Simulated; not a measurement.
# GdPd2P2: the cost of one run

Computed with an electronic-structure code (DFT PBE+U (U_eff = 6 eV on Gd 4f), scalar-relativistic, plane waves, PAW, unless a step's input says otherwise).

These runs use a low cutoff (300 eV) and a coarse mesh on purpose, to show what cheap settings give: their numbers aren't properties of the material.

## 1. The structure to begin with

It takes space group I4/mmm (No. 139, tetragonal). Conventional cell: a = 4.080 Å, b = 4.080 Å, c = 9.860 Å, α = 90.00°, β = 90.00°, γ = 90.00°. Around Gd (site symmetry 4/mmm) lie 8 P at 3.09 Å and 8 Pd at 3.20 Å. Around P (site symmetry 4mm) lie 1 P at 2.22 Å and 4 Pd at 2.45 Å and 4 Gd at 3.09 Å. Pd (site symmetry -4m2) is surrounded by 4 P at 2.45 Å.

Coordinates:

```cif
data_structure
_symmetry_space_group_name_H-M 'P 1'
_symmetry_Int_Tables_number 1
_cell_length_a 5.7121
_cell_length_b 5.7121
_cell_length_c 5.7121
_cell_angle_alpha 138.151
_cell_angle_beta 138.151
_cell_angle_gamma 60.672
_cell_volume 82.07
loop_
_atom_site_label
_atom_site_type_symbol
_atom_site_fract_x
_atom_site_fract_y
_atom_site_fract_z
_atom_site_occupancy
Gd1 Gd 0.00000 0.00000 0.00000 1
P1 P 0.38753 0.38753 0.00000 1
P2 P 0.61247 0.61247 0.00000 1
Pd1 Pd 0.25000 0.75000 0.50000 1
Pd2 Pd 0.75000 0.25000 0.50000 1
```

Starting moments: Gd 7.00 μB.

## 2. First run, at the start cell

Contents of input.yaml:

```yaml
crystal:
  lattice:
    - [-2.04, 2.04, 4.93]
    - [2.04, -2.04, 4.93]
    - [2.04, 2.04, -4.93]
  atoms:
    - { symbol: Gd, position: [0.0, 0.0, 0.0], spin: 7.0 }
    - { symbol: P, position: [0.38753094, 0.38753094, 0.0] }
    - { symbol: P, position: [0.61246906, 0.61246906, 0.0] }
    - { symbol: Pd, position: [0.25, 0.75, 0.5] }
    - { symbol: Pd, position: [0.75, 0.25, 0.5] }
basis:
  ecutwfc: 300
  ecutrho_ratio: 4
kpoints:
  mp_grid: { grid: [5, 5, 5] }
hamiltonian:
  xc: pbe
  hubbard: { sites: [{ species: Gd, l: f, u_eff: 6.0 }] }
scf:
  occupations: { method: gaussian, width: 0.05 }
output:
  forces: true
  stress: true
  eigenvalues: true
  populations: true
  hubbard: { sites: [{ species: Gd, l: f }] }
magnetization:
  spin_polarized: true
```

Run with:

```bash
dft run input.yaml --threads 4 --pin off --max-ram 10240MiB --backend cpu --events-out ev --progress --plain --runs-dir out
```

**Question.** How long does this run take on 4 threads of AMD EPYC 9R45 (Zen 5), shared host, and how much memory does it need?

About 1.6 s, with a peak of 0.58 GiB.
